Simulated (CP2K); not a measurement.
**CH2GeN (SMILES N#[C][GeH2]) at AM1**

What is the energy change on altering one bond length of CH2GeN at AM1? 

Program for the calculation: CP2K 2026.2.

2 further runs of the same task are left out: 1 that didn't finish, 1 set aside as unsound or not needed. Runs told in other sessions of the task aren't counted.

### 1 The structure to begin with

CH2GeN has 5 atoms, charge 0, and is taken as a doublet. As SMILES, `N#[C][GeH2]`. The shape is that of a PBE0-D4/def2-TZVP optimisation.

Bond lengths: N1–C2 1.154 Å, C2–Ge3 1.912 Å, Ge3–H4 1.534 Å, Ge3–H5 1.534 Å. Angles: N1–C2–Ge3 175.5°, C2–Ge3–H4 108.2°, C2–Ge3–H5 108.2°, H4–Ge3–H5 114.7°.

### 2 A single-point energy at AM1

File gas.inp:

```
&GLOBAL
  PROJECT_NAME gas
  RUN_TYPE ENERGY
  PRINT_LEVEL MEDIUM
&END GLOBAL

&FORCE_EVAL
  METHOD QUICKSTEP
  &DFT
    MULTIPLICITY 2
    SPIN_POLARIZED T
    &QS
      METHOD AM1
      EPS_DEFAULT 1.0E-10
      &SE
        &COULOMB
          CUTOFF [angstrom] 50
          RC_RANGE [angstrom] 0
        &END COULOMB
        &EXCHANGE
          CUTOFF [angstrom] 50
          RC_RANGE [angstrom] 0
        &END EXCHANGE
      &END SE
    &END QS
    &POISSON
      PERIODIC NONE
      POISSON_SOLVER ANALYTIC
    &END POISSON
    &SCF
      SCF_GUESS ATOMIC
      EPS_SCF 1.0E-06
      MAX_SCF 50
      &OT
        MINIMIZER DIIS
        PRECONDITIONER FULL_ALL
      &END OT
      &OUTER_SCF
        EPS_SCF 1.0E-06
        MAX_SCF 10
      &END OUTER_SCF
    &END SCF
    &PRINT
      &MOMENTS
        PERIODIC F
        REFERENCE COM
        MAX_MOMENT 1
      &END MOMENTS
      &MO_CUBES
        NLUMO 3
        NHOMO -1
        WRITE_CUBE F
      &END MO_CUBES
      &HIRSHFELD OFF
      &END HIRSHFELD
    &END PRINT
  &END DFT
  &SUBSYS
    &CELL
      ABC 13.2 12.8 12
      PERIODIC NONE
    &END CELL
    &COORD
      UNIT bohr
      N      3.0059873    -1.9450951     2.4437938
      C      1.5843464    -1.0127042     1.0778998
      Ge    -0.5969645     0.4561799    -1.3985863
      H     -3.1348667    -0.9410836    -1.3150604
      H     -0.7640163     3.3039972    -0.8860926
    &END COORD
    &TOPOLOGY
      &CENTER_COORDINATES
      &END CENTER_COORDINATES
    &END TOPOLOGY
  &END SUBSYS
&END FORCE_EVAL
```

The run is started by

```console
$ OMP_NUM_THREADS=1 cp2k.psmp -i gas.inp > gas.out 2>&1
```

The program printed:

```text
CP2K| version string:                                       CP2K version 2026.2
[...]
 GLOBAL| Method name                                                        CP2K
[...]
 GLOBAL| Run type                                                         ENERGY
[...]
                             - Atoms:                                          5
[...]
                             - Spherical basis functions:                     14
[...]
 Number of electrons:                                                          8
[...]
     1 OT DIIS     0.15E+00    0.0     0.18068593       -13.8764384650 -1.39E+01
[...]
    41 OT DIIS     0.15E+00    0.0     0.00000088       -16.2811006880 -2.32E-10
  *** SCF run converged in    41 steps ***
  Core-core repulsion energy [eV]:                            523.89502527053583
  Core Hamiltonian energy [eV]:                              -685.88224944392732
  Two-electron integral energy [eV]:                         -562.08811251069778
  Electronic energy [eV]:                                    -966.92630569927621
  Total energy [eV]:                                         -443.03128042874033
  Atomic reference energy [eV]:                               445.43530635922519
  Heat of formation [kcal/mol]:                                55.43815935142717
[...]
 SE_DIPOLE| Moment [Debye]          1.91456834      -1.29256720       2.20483214
 SE_DIPOLE| Derivative [a.u.]       0.00000000       0.00000000       0.00000000
 *** WARNING in qs_scf_post_se.F:140 :: Printing of MO cube files not ***
 *** implemented for Semi-Empirical method.                           ***
 ENERGY| Total FORCE_EVAL ( QS ) energy [hartree]            -16.281100688012110
[...]
```

Wall time 1.8 s (1 thread of AMD EPYC 7B13 (Zen 3), shared host); peak memory 0.18 GiB.

### 3 The distorted shape at the same level

File run.inp:

```
&GLOBAL
    PROJECT run
    RUN_TYPE ENERGY
    PRINT_LEVEL MEDIUM
&END

&FORCE_EVAL
    METHOD QS
    &DFT
        MULTIPLICITY 2
        UKS T
        &QS
            METHOD AM1
            EPS_DEFAULT 1.0E-10
            &SE
                &COULOMB
                    CUTOFF [angstrom] 50
                    RC_RANGE [angstrom] 0
                &END
                &EXCHANGE
                    CUTOFF [angstrom] 50
                    RC_RANGE [angstrom] 0
                &END
            &END
        &END
        &POISSON
            PERIODIC NONE
            POISSON_SOLVER ANALYTIC
        &END
        &SCF
            SCF_GUESS ATOMIC
            EPS_SCF 1.0E-06
            MAX_SCF 50
            &OT
                MINIMIZER DIIS
                PRECONDITIONER FULL_ALL
            &END
            &OUTER_SCF
                EPS_SCF 1.0E-06
                MAX_SCF 10
            &END
        &END
        &PRINT
            &MOMENTS
                PERIODIC F
                REFERENCE COM
                MAX_MOMENT 1
            &END
            &MO_CUBES
                NLUMO 3
                NHOMO -1
                WRITE_CUBE F
            &END
            &HIRSHFELD OFF
            &END
        &END
    &END
    &SUBSYS
        &CELL
            ABC 13.9 12.8 12
            PERIODIC NONE
        &END
        &COORD
            UNIT bohr
            N      4.2749573    -1.2464539     2.4020309
            C      2.8533164    -0.3140630     1.0361368
            Ge     0.6720055     1.1548211    -1.4403493
            H     -3.1348667    -0.9410836    -1.3150604
            H      0.5049537     4.0026384    -0.9278555
        &END
        &TOPOLOGY
            &CENTER_COORDINATES
            &END
        &END
    &END
&END
```

The run is started by

```console
$ OMP_NUM_THREADS=1 cp2k.psmp -i run.inp -o run.out
```

The program printed:

```text
CP2K| version string:                                       CP2K version 2026.2
[...]
 GLOBAL| Method name                                                        CP2K
[...]
 GLOBAL| Run type                                                         ENERGY
[...]
                             - Atoms:                                          5
[...]
                             - Spherical basis functions:                     14
[...]
 Number of electrons:                                                          8
[...]
     1 OT DIIS     0.15E+00    0.0     0.17571075       -13.9239280914 -1.39E+01
[...]
     5 OT DIIS     0.15E+00    0.0     0.00000049       -16.2081729827 -2.66E-10
  *** SCF run converged in     5 steps ***
  Core-core repulsion energy [eV]:                            509.34699993305998
  Core Hamiltonian energy [eV]:                              -684.72039601383892
  Two-electron integral energy [eV]:                         -531.34684112886964
  Electronic energy [eV]:                                    -950.39381657827369
  Total energy [eV]:                                         -441.04681664521377
  Atomic reference energy [eV]:                               445.43530635922519
  Heat of formation [kcal/mol]:                               101.20098497789233
[...]
 SE_DIPOLE| Moment [Debye]          2.09962976      -1.22415582       1.89281988
 SE_DIPOLE| Derivative [a.u.]       0.00000000       0.00000000       0.00000000
 *** WARNING in qs_scf_post_se.F:140 :: Printing of MO cube files not ***
 *** implemented for Semi-Empirical method.                           ***
 ENERGY| Total FORCE_EVAL ( QS ) energy [hartree]            -16.208172982681592
[...]
```

Run time: 2 s. Hardware: 1 thread of AMD EPYC 7B13 (Zen 3), shared host; peak memory 0.19 GiB.

### 4 Summary of results

Level: AM1.

```
                                                          quantity           value
                                         first shape: total energy    -16.28110 Eh
                                        first shape: dipole moment          3.19 D
                                    first shape: heat of formation   55.4 kcal/mol
                                     distorted shape: total energy    -16.20817 Eh
                                    distorted shape: dipole moment          3.08 D
                                distorted shape: heat of formation  101.2 kcal/mol
energy change with the Ge3–H4 bond stretched from 1.534 to 2.301 Å        1.984 eV
```

With the Ge3–H4 bond stretched from 1.534 to 2.301 Å the energy rises by 1.98 eV (46 kcal/mol). The first shape isn't relaxed at this level, so the change isn't measured from a minimum.
